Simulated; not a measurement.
# KZrO3: one candidate of a structure search, part 2 of 3

Aim: relax a trial structure of KZrO3 and see where it ends.

DFT PBE, scalar-relativistic, plane waves, PAW.

### Step 5. Final relaxation

The end of the coarse run is made exact in the group found at a tolerance of 0.06 Å and reduced to its primitive cell.

File input.yaml:

```yaml
crystal:
  lattice:
    - [4.7038804622, 0.0, 0.0]
    - [-2.3519402311, 4.0736799766, 0.0]
    - [0.0, 0.0, 4.8492839026]
  atoms:
    - { symbol: K, position: [0.0, 0.0, 0.0] }
    - { symbol: Zr, position: [0.0, 0.0, 0.5], spin: 1.12 }
    - { symbol: O, position: [0.5, 0.0, 0.0], spin: -0.2 }
    - { symbol: O, position: [0.0, 0.5, 0.0], spin: -0.2 }
    - { symbol: O, position: [0.5, 0.5, 0.0], spin: -0.2 }
basis:
  ecutwfc: 420
kpoints:
  mp_grid: { grid: [12, 12, 8] }
hamiltonian:
  xc: pbe
scf:
  occupations: { method: gaussian, width: 0.1 }
output:
  forces: true
  stress: true
  eigenvalues: true
  populations: true
  write_density: true
  write_potential: true
  elf: true
  volumetric_format: npy
magnetization:
  spin_polarized: true
relax:
  adjacent_minimum: "off"
  f_tol: 0.01
  max_steps: 80
  cell: { stress_tol: 0.05 }
```

Launch:

```bash
$ dft run input.yaml --threads 1 --pin off --max-ram 2560MiB --backend cpu --events-out ev --progress --plain --runs-dir out
```

The program printed:

```text
Warning: RAYON_NUM_THREADS=1 ignored (pool sized by the plan → 1); use --threads N
Engine: dft, aarch64-unknown-linux-gnu
Pseudopotentials: kind: paw
Pseudopotential: K, paw, valence charge 9, recommended cutoff 420 eV (normal), K.paw
Pseudopotential: Zr, paw, valence charge 12, recommended cutoff 420 eV (normal), Zr.paw
Pseudopotential: O, paw, valence charge 6, recommended cutoff 420 eV (normal), O.paw
Functional definition: PBE
  parameter kappa = 0.804
  parameter beta = 0.06672455060314922
  exchange = pbe_x(kappa = kappa, mu = beta*pi^2/3)
  correlation = pbe_c(beta = beta)
Crystal: 5 atoms, lattice volume = 92.922 Å³
Basis set: ecut = 420 eV, 1811 PW (Γ), exchange–correlation on 64×64×72 points (8 copies of the dense FFT grid, shifted against one another)
Bands: 26, of which v1, the nominal top of the filled ones, is band 20 counted from 1 (19 counted from 0)
Symmetry: 24 space group operations
Space group: P6/mmm (ITA 191), of the structure as read, at distance tolerance 4.5e-5 Å
Magnetic group: BNS 191.233 (UNI 1463), of the structure as read, at distance tolerance 4.5e-5 Å
k-points: 95 of 1152
Non-local potential: K, projectors of the file, l = 0: 3, l = 1: 2, l = 2: 2
Non-local potential: Zr, projectors of the file, l = 0: 3, l = 1: 2, l = 2: 2, l = 3: 2
Non-local potential: O, projectors of the file, l = 0: 2, l = 1: 2, l = 2: 1
PAW form: soft (Blöchl's): semilocal exchange-correlation on the pseudo side does not see the compensation charge
PAW one-centre angular grid: K, 110 points (default); XC on 64 Gauss nodes
PAW one-centre angular grid: Zr, 590 points (default); XC on 64 Gauss nodes
PAW one-centre angular grid: O, 110 points (default); XC on 64 Gauss nodes
Initial density: superposition of atomic densities (chi_scale 0.1, normalization cell, long waves kept (reshape's long-wave potential 0.03 eV rms))
Starting moments: Σ|m| = 1.72 μB on 4 of 5 sites
Initial wavefunctions: pseudopotential atomic-orbital guess
Functional: x = pbe(κ = 0.804, μ = 0.2195149727645171), c = pbe(β = 0.06672455060314922)
SCF iter   1: F=—  HF=-7412.702882 eV  |F-HF|=—  |Δ(HF+E_count)|=         —  Δρ=8.28e-2 (↑8.28e-2 ↓7.82e-2)  dr2=3.78e1  dr2_m=2.26e-2  M=0.769 μB ∫|m|=1.942 μB  β_m=0.30  ethr=3.10e-3  ⟨swp⟩=7.0  Hψ=24719  notcnv=0
Mixer restart at iter 1: flushing history
preconditioner: auto → Kerker (q_TF=auto, 2.361 Å⁻¹)  [metal: Δε(μ)=0.003 eV  Ē_g=8.147 eV  σ=0.100 eV  W_gap=0.02  n_scr=20 (ndim 8)  ℏωp=20.7 eV  f_vac=0.000  D(μ)=7.20/eV (n_scr^D=82)]
spin=Collinear: Kerker preconditioning applied to the charge; magnetization (m = ρ↑ − ρ↓) channel mixes plain (no charge-response kernel on spin).
SCF iter   2: F=—  HF=-7409.919452 eV  |F-HF|=—  |Δ(HF+E_count)|=    2.78e0  Δρ=4.17e-2 (↑4.17e-2 ↓3.95e-2)  dr2=1.27e1  dr2_m=2.43e-2  M=0.896 μB ∫|m|=1.967 μB  β_m=0.45  ethr=3.10e-3  ⟨swp⟩=2.9  Hψ=10910  notcnv=0  defer=74
SCF iter   3: F=—  HF=-7407.250878 eV  |F-HF|=—  |Δ(HF+E_count)|=    2.67e0  Δρ=1.84e-2 (↑1.84e-2 ↓1.61e-2)  dr2=1.11e0  dr2_m=1.61e-2  M=1.232 μB ∫|m|=2.149 μB  β_m=0.71  ethr=3.10e-3  ⟨swp⟩=3.1  Hψ=12131  notcnv=0  defer=72
SCF iter   4: F=—  HF=-7408.555539 eV  |F-HF|=—  |Δ(HF+E_count)|=    1.30e0  Δρ=7.62e-3 (↑7.54e-3 ↓7.62e-3)  dr2=5.49e-1  dr2_m=2.01e-3  M=1.375 μB ∫|m|=2.230 μB  β_m=0.85  ethr=2.86e-3  ⟨swp⟩=2.0  Hψ=9894  notcnv=0  defer=94
SCF iter   5: F=—  HF=-7408.662179 eV  |F-HF|=—  |Δ(HF+E_count)|=   1.07e-1  Δρ=3.27e-3 (↑2.62e-3 ↓3.27e-3)  dr2=1.05e-1  dr2_m=1.61e-3  M=1.419 μB ∫|m|=2.301 μB  β_m=0.93  ethr=1.41e-3  ⟨swp⟩=2.2  Hψ=7280  notcnv=0  defer=95
SCF iter   6: F=—  HF=-7408.657690 eV  |F-HF|=—  |Δ(HF+E_count)|=         —  Δρ=7.58e-3 (↑7.58e-3 ↓1.18e-3)  dr2=1.05e-1  dr2_m=1.28e-2  M=1.518 μB ∫|m|=2.692 μB  β_m=0.93  ethr=2.69e-4  ⟨swp⟩=2.1  Hψ=8014  notcnv=0  defer=94
Mixer restart at iter 6: flushing history
SCF iter   7: F=—  HF=-7408.671702 eV  |F-HF|=—  |Δ(HF+E_count)|=   1.40e-2  Δρ=3.63e-3 (↑2.29e-3 ↓3.63e-3)  dr2=2.62e-2  dr2_m=2.65e-3  M=1.519 μB ∫|m|=2.799 μB  β_m=0.96  ethr=2.69e-4  ⟨swp⟩=2.0  Hψ=8490  notcnv=0  defer=107
SCF iter   8: F=—  HF=-7408.671764 eV  |F-HF|=—  |Δ(HF+E_count)|=   6.28e-5  Δρ=1.11e-3 (↑1.11e-3 ↓6.74e-4)  dr2=1.50e-3  dr2_m=3.45e-4  M=1.509 μB ∫|m|=2.788 μB  β_m=0.97  ethr=6.72e-5  ⟨swp⟩=2.0  Hψ=8945  notcnv=0  defer=104
SCF iter   9: F=—  HF=-7408.675639 eV  |F-HF|=—  |Δ(HF+E_count)|=   3.87e-3  Δρ=9.25e-4 (↑9.25e-4 ↓4.84e-4)  dr2=2.74e-3  dr2_m=1.18e-4  M=1.501 μB ∫|m|=2.767 μB  β_m=0.97  ethr=3.84e-6  ⟨swp⟩=2.0  Hψ=8097  notcnv=0  defer=112
SCF iter  10: F=—  HF=-7408.676101 eV  |F-HF|=—  |Δ(HF+E_count)|=   4.62e-4  Δρ=6.22e-4 (↑6.22e-4 ↓1.69e-4)  dr2=4.79e-4  dr2_m=9.25e-5  M=1.507 μB ∫|m|=2.776 μB  β_m=0.99  ethr=3.84e-6  ⟨swp⟩=2.4  Hψ=8322  notcnv=0  defer=114
SCF iter  11: F=—  HF=-7408.676466 eV  |F-HF|=—  |Δ(HF+E_count)|=   3.66e-4  Δρ=1.05e-4 (↑1.05e-4 ↓4.99e-5)  dr2=1.44e-5  dr2_m=2.57e-6  M=1.509 μB ∫|m|=2.789 μB  β_m=0.99  ethr=1.23e-6  ⟨swp⟩=2.0  Hψ=8364  notcnv=0  defer=114
SCF iter  12: F=—  HF=-7408.676448 eV  |F-HF|=—  |Δ(HF+E_count)|=   1.82e-5  Δρ=2.43e-5 (↑2.43e-5 ↓1.77e-5)  dr2=1.62e-6  dr2_m=3.27e-8  M=1.510 μB ∫|m|=2.792 μB  β_m=1.00  ethr=3.68e-8  ⟨swp⟩=2.0  Hψ=8676  notcnv=0  defer=114
SCF iter  13: F=—  HF=-7408.676450 eV  |F-HF|=—  |Δ(HF+E_count)|=   1.46e-6  Δρ=9.43e-6 (↑9.43e-6 ↓6.13e-6)  dr2=3.99e-7  dr2_m=7.37e-9  M=1.510 μB ∫|m|=2.793 μB  β_m=1.00  ethr=4.15e-9  ⟨swp⟩=2.1  Hψ=7484  notcnv=0  defer=114
SCF iter  14: F=—  HF=-7408.676450 eV  |F-HF|=—  |Δ(HF+E_count)|=   9.19e-8  Δρ=1.97e-6 (↑1.72e-6 ↓1.97e-6)  dr2=6.75e-9  dr2_m=2.25e-9  M=1.510 μB ∫|m|=2.792 μB  β_m=1.00  ethr=1.02e-9  ⟨swp⟩=2.1  Hψ=6545  notcnv=0  defer=114
SCF iter  15: F=—  HF=-7408.676450 eV  |F-HF|=—  |Δ(HF+E_count)|=   9.71e-9  Δρ=3.99e-6 (↑3.99e-6 ↓1.32e-6)  dr2=5.50e-8  dr2_m=1.99e-9  M=1.510 μB ∫|m|=2.792 μB  β_m=1.00  ethr=1.73e-11  ⟨swp⟩=7.4  Hψ=28348  notcnv=0
SCF iter  16: F=-7408.676450 eV  HF=-7408.676450 eV  |F-HF|=3.04e-9  |Δ(HF+E_count)|=   2.65e-9  Δρ=8.78e-7 (↑8.78e-7 ↓4.63e-7)  dr2=3.33e-9  dr2_m=7.07e-11  M=1.510 μB ∫|m|=2.792 μB  ethr=1.73e-11  ⟨swp⟩=6.0  Hψ=22176  notcnv=0
the search or the solves at the SCF's close seem to have found levels that the self-consistency loop had missed (the run counts 1). By its estimate they hold under 1e-12 electrons; where the run keeps them, the occupations were computed again with them
SCF 1 converged in 16 iterations: F = -7408.676450 eV  dr2 = 3.33e-9
relax step   1: F+E_penalty+E_count = -7408.67644964 eV  Δ(F+E_penalty+E_count) = +0.000e0 eV  max|allowed force component| = 1.341e-30 eV/Å  Δτ_max = 0.0000 Å  P = +1.468 GPa  Ω = 92.922 Å³  (16 SCF iters, dr2 threshold 1.00e-7 eV, accepted)
[... from here on, the SCF cycles and remarks between the steps are left out ...]
relax step   2: F+E_penalty+E_count = -7408.69232767 eV  Δ(F+E_penalty+E_count) = -1.588e-2 eV  max|allowed force component| = 1.637e-30 eV/Å  Δτ_max = 0.0000 Å  P = +0.585 GPa  Ω = 94.928 Å³  energy of the carried Pulay correction = -4.991e-3 eV  (8 SCF iters, dr2 threshold 5.00e-7 eV, accepted)
relax step   3: F+E_penalty+E_count = -7408.69535734 eV  Δ(F+E_penalty+E_count) = -3.030e-3 eV  max|allowed force component| = 3.918e-29 eV/Å  Δτ_max = 0.0000 Å  P = +0.072 GPa  Ω = 96.425 Å³  energy of the carried Pulay correction = -8.656e-3 eV  (10 SCF iters, dr2 threshold 5.00e-7 eV, accepted)
relax step   4: F+E_penalty+E_count = -7408.69494206 eV  Δ(F+E_penalty+E_count) = +4.153e-4 eV  max|allowed force component| = 4.562e-30 eV/Å  Δτ_max = 0.0000 Å  P = +0.006 GPa  Ω = 96.672 Å³  energy of the carried Pulay correction = -9.256e-3 eV  (6 SCF iters, dr2 threshold 1.26e-7 eV, accepted)
relax step   5: F+E_penalty+E_count = -7408.70753494 eV  Δ(F+E_penalty+E_count) = -1.259e-2 eV  max|allowed force component| = 4.509e-30 eV/Å  Δτ_max = 0.0000 Å  P = +0.216 GPa  Ω = 96.672 Å³  stress off target by 3.65e-1 GPa  SCF on the basis re-selected at this cell (its energy is not comparable with the rows above)  (13 SCF iters)
relax step   6: F+E_penalty+E_count = -7408.70656248 eV  Δ(F+E_penalty+E_count) = +9.725e-4 eV  max|allowed force component| = 2.472e-30 eV/Å  Δτ_max = 0.0000 Å  P = -0.001 GPa  Ω = 97.332 Å³  energy of the carried Pulay correction = -1.615e-3 eV  (8 SCF iters, dr2 threshold 3.33e-7 eV, accepted)
relax step   7: F+E_penalty+E_count = -7408.70645685 eV  Δ(F+E_penalty+E_count) = +1.056e-4 eV  max|allowed force component| = 2.672e-29 eV/Å  Δτ_max = 0.0000 Å  P = +0.001 GPa  Ω = 97.379 Å³  energy of the carried Pulay correction = -1.735e-3 eV  (8 SCF iters, dr2 threshold 7.15e-9 eV, accepted)
relax step   8: F+E_penalty+E_count = -7408.70832858 eV  Δ(F+E_penalty+E_count) = -1.872e-3 eV  max|allowed force component| = 1.367e-29 eV/Å  Δτ_max = 0.0000 Å  P = +0.014 GPa  Ω = 97.379 Å³  stress off target by 2.16e-2 GPa  SCF on the basis re-selected at this cell (its energy is not comparable with the rows above)  (11 SCF iters)
basis re-selected at this cell: Δ(F+E_penalty+E_count) = -1.872e-3 eV, ΔP = +0.013 GPa vs the last step (what re-selecting the basis moved, of the pressure what is left beyond the Pulay correction that the steps carried, after the strain that the cell walked since its last selection, with what the two solves' SCF thresholds leave and, on support functions, any second-order correction that the steps lacked; it is no measure of the basis error at this ecutwfc). This SCF's stress stands 2.16e-2 GPa from its target on what of the cell is left free (relax.cell.stress_tol is 5.00e-2 GPa) and its largest allowed force component is 1.37e-29 eV/Å (relax.f_tol is 1.00e-2 eV/Å): within both
SCF converged after 11 iterations
Magnetization: 1.5396 μB (20.2698 up, 18.7302 down)
Absolute magnetization: 3.1052 μB (∫|ρ↑−ρ↓|, with the PAW one-centre terms)
Spin contamination: 0.5047 ħ² per cell (⟨S²⟩ above its minimum at these occupations)
Per-site moments (μB) at R_I (Å): [(0.05403541326825745, 0.9752911113718115), (1.1619110943088184, 1.0371679102294065), (-0.2537090531250473, 0.9752911113718115), (-0.253709053125047, 0.9752911113718115), (-0.2537090531250471, 0.9752911113718115)]
Free energy (F): -7408.708329 eV
Harris-Foulkes:  -7408.708329 eV  (|F-HF|=1.82e-12)
Internal energy: -7408.678461 eV  (E = F + TS)
E sigma→0 (E₀):  -7408.693395 eV
Entropy (-TS):   -0.029868 eV (-5.974 meV/atom)
Fermi energy:    5.120388 eV
--- Per-component energies (eV) ---
  E_band       = -332.849514
  E_kinetic    = 1095.397826
  E_local      = -2861.821974  (includes V_loc(G=0)·N_el)
  E_nonlocal   = 243.037425
  E_hartree    = 1015.553101
  E_xc         = -510.623637
  E_vxc        = -628.167344  (∫ρ·V_xc dr)
  E_paw        = -4206.759099  (= ΣΔE_a)
  E_vpaw       = -212.408458  (= ΣTr[D̂ρ^β])
  E_aug_tail   = 0.006798  (compensation charges beyond the density's cutoff)
  E_ewald      = -2183.468901
  E_smearing   = -0.029868  (= −TS)
  E_closure    = 0.000000  (closes the sum)
  Σ components = -7408.708329   (vs F -7408.708329, Δ=0.00e0)
--- Forces (eV/Å), atoms counted from 1 ---
  atom   1  K      0.00000000     0.00000000     0.00000000
  atom   2  Zr     0.00000000    -0.00000000     0.00000000
  atom   3  O     -0.00000000     0.00000000     0.00000000
  atom   4  O     -0.00000000     0.00000000     0.00000000
  atom   5  O      0.00000000     0.00000000     0.00000000
  max |Σ_I F_I| component: 1.58e-29 eV/Å
--- Stress (GPa, compression-positive) ---
        0.009716      -0.000000       0.000000
       -0.000000       0.009716       0.000000
        0.000000       0.000000       0.021587
  P = ⅓ Tr σ = 0.0137 GPa (0.137 kbar)
--- Band table (eV; the first three rows and the last of 190) ---
  k-point 0 ↑: bands = ["-45.8703", "-24.2132", "-23.8923", "-23.8923", "-23.8877", "-12.0318", "-10.3013", "-10.3013", "-8.0982", "-7.4273", "-7.4273", "0.9998", "2.6025", "3.5383", "3.5383", "3.6477", "4.4001", "4.4001", "4.4775", "4.4775", "4.7345", "4.9094", "4.9094", "5.6338", "6.5171", "6.5171"]
[... 3 lines left out ...]
--- Relaxed structure (6 steps of the walk, 6 accepted, 2 SCFs on fresh bases) ---
  F+E_penalty+E_count = -7408.70832858 eV   max|allowed force component| = 1.367e-29 eV/Å   (the final SCF, on the basis selected at the relaxed cell)
  cell:  # Å, volume = 97.3792 Å³
    - [4.728684176348178, 3.6460558149717534e-36, 0.0]
    - [-2.364342088174089, 4.095160623191016, 0.0]
    - [0.0, 0.0, 5.028692898081972]
  atoms:
    - { symbol: K, position: [2.8181426625477574e-37, -8.864512348676171e-37, 0.0] }
    - { symbol: Zr, position: [2.4116961297883926e-37, 9.849458165195746e-38, 0.5000000000000001] }
    - { symbol: O, position: [0.5000000000000001, 9.849458165195744e-38, 0.0] }
    - { symbol: O, position: [0.0, 0.5000000000000001, 0.0] }
    - { symbol: O, position: [0.5000000000000001, 0.5000000000000001, 0.0] }
--- Löwdin populations: 5 sites ---
  site symbol       q [e]    m [muB]
     0      K      8.1072     0.0546
     1     Zr     11.0265     2.2141
     2      O      6.5298    -0.2677
     3      O      6.5298    -0.2677
     4      O      6.5298    -0.2677
  spilling = 0.007096 (of n_electrons = 39.000000)
```

It took 4.9 min on 1 thread of Arm Neoverse V2, shared host; peak memory 0.64 GiB.

Relaxation path:

| step | E - E(step 1) (eV/cell) | largest force component (eV/Å) | pressure (GPa) | volume (Å³) |
| --- | --- | --- | --- | --- |
| 1 | 0.0000 | 0.0000 | 1.47 | 92.92 |
| 2 | -0.0159 | 0.0000 | 0.59 | 94.93 |
| 3 | -0.0189 | 0.0000 | 0.07 | 96.42 |
| 4 | -0.0185 | 0.0000 | 0.01 | 96.67 |
| 5 | -0.0311 | 0.0000 | 0.22 | 96.67 |
| 6 | -0.0301 | 0.0000 | 0.00 | 97.33 |
| 7 | -0.0300 | 0.0000 | 0.00 | 97.38 |
| 8 | -0.0319 | 0.0000 | 0.01 | 97.38 |

Step 1 is the start. Steps 5, 8 each repeat the geometry before them on a plane-wave basis chosen anew, so the energy can jump there without any move.

|  | before | after | change |
| --- | --- | --- | --- |
| a (Å) | 4.704 | 4.729 | +0.5 % |
| b (Å) | 4.704 | 4.729 | +0.5 % |
| c (Å) | 4.849 | 5.029 | +3.7 % |
| volume (Å³/atom) | 18.58 | 19.48 | +4.8 % |
| shortest distance (Å) | 2.352 | 2.364 | +0.5 % |
| space group (0.01 Å) | P6/mmm | P6/mmm | same |

Forces and stress were held to the start's 24 operations: a distortion of lower symmetry was not tested.

Site by site:

```csv
atom,moment in the atom's sphere (μB),Löwdin electrons
K1,0.05,8.11
Zr2,1.16,11.03
O3,-0.25,6.53
O4,-0.25,6.53
O5,-0.25,6.53
```

The Löwdin counts miss 0.28 of the 39 electrons, which the atomic orbitals do not span, so they are no charges.

Density in a lattice plane of the grid's cell (edges 4.73 and 5.03 Å, at 0.000 of the third edge), which holds K and Zr and O.

Ten even steps from ' ' (0.02 e/Å³) to '@' (7.61 e/Å³):
```
++++==::..      ..==##%%##==..      ..::==++
==--::..          ..--==--..          ..::--
......              ......              ....
                                            
                                            
                                            
::::..                                  ..::
====--..                              ..--==
==++==--..                          ..--==++
--==++--..                          ..--++==
==++==--..                          ..--==++
====--..                              ..--==
::::..                                  ..::
                                            
                                            
                                            
......              ......              ....
==--::..          ..--==--..          ..::--
++++==::..      ..==##%%##==..      ..::==++
++++==::..      ::++@@@@@@++::      ..::==++
```
Columns run along the first of these edges and rows up along the second, over one cell in 22 and 20 even steps from the bottom left corner. Atoms in the plane (fractional): K at (0.00, 0.00), Zr at (0.00, 0.50), O at (0.50, 0.00).

ELF in the same plane.

Ten even steps from '0' (0.00) to '9' (0.86):
```
7899721699868996127998
9999511589999985115999
9986311479999974113689
5542101256777652101245
1111001123444321100111
4432111112222211111234
8875311111111111113578
8898531111111111135898
3589742111111111247985
0279742111111111247972
3589742111111111247985
8898531111111111135898
8875311111111111113578
4432111112222211111234
1111001123444321100111
5542101256777652101245
9986311479999974113689
9999511589999985115999
7899721699868996127998
6799722699636996227997
```
Columns run along the first of these edges and rows up along the second, over one cell in 22 and 20 even steps from the bottom left corner. Atoms in the plane (fractional): K at (0.00, 0.00), Zr at (0.00, 0.50), O at (0.50, 0.00).

Both are smooth fields of the valence electrons: close to the nuclei they are not physical.

Spin density (up less down) in a lattice plane of the grid's cell (edges 4.73 and 5.03 Å, at 0.000 of the third edge), which holds K and Zr and O.

Values in e/Å³, 12 rows by 12 columns:
```
 0.00  0.01  0.00  0.00 -0.02 -0.13 -0.27 -0.13 -0.02  0.00  0.00  0.01
 0.03  0.02  0.01  0.01  0.00 -0.02 -0.03 -0.02  0.00  0.01  0.01  0.02
 0.09  0.07  0.04  0.02  0.01  0.00  0.00  0.00  0.01  0.02  0.04  0.07
 0.24  0.19  0.10  0.05  0.02  0.01  0.01  0.01  0.02  0.05  0.10  0.19
 0.25  0.27  0.19  0.07  0.03  0.01  0.01  0.01  0.03  0.07  0.19  0.27
 0.25  0.21  0.22  0.09  0.03  0.02  0.01  0.02  0.03  0.09  0.22  0.21
 0.25  0.27  0.19  0.07  0.03  0.01  0.01  0.01  0.03  0.07  0.19  0.27
 0.24  0.19  0.10  0.05  0.02  0.01  0.01  0.01  0.02  0.05  0.10  0.19
 0.09  0.07  0.04  0.02  0.01  0.00  0.00  0.00  0.01  0.02  0.04  0.07
 0.03  0.02  0.01  0.01  0.00 -0.02 -0.03 -0.02  0.00  0.01  0.01  0.02
 0.00  0.01  0.00  0.00 -0.02 -0.13 -0.27 -0.13 -0.02  0.00  0.00  0.01
 0.02  0.03  0.01 -0.01 -0.04 -0.31 -0.37 -0.31 -0.04 -0.01  0.01  0.03
```
Columns run along the first of these edges and rows up along the second, over one cell in 12 and 12 even steps from the bottom left corner. Atoms in the plane (fractional): K at (0.00, 0.00), Zr at (0.00, 0.50), O at (0.50, 0.00).

The highest ELF values outside the cores: 0.88 in the shell around O, 0.6 Å from O; 0.86 beside O, off the lines to its neighbours, 0.6 Å from O.

(Part 2 of 3 ends here.)
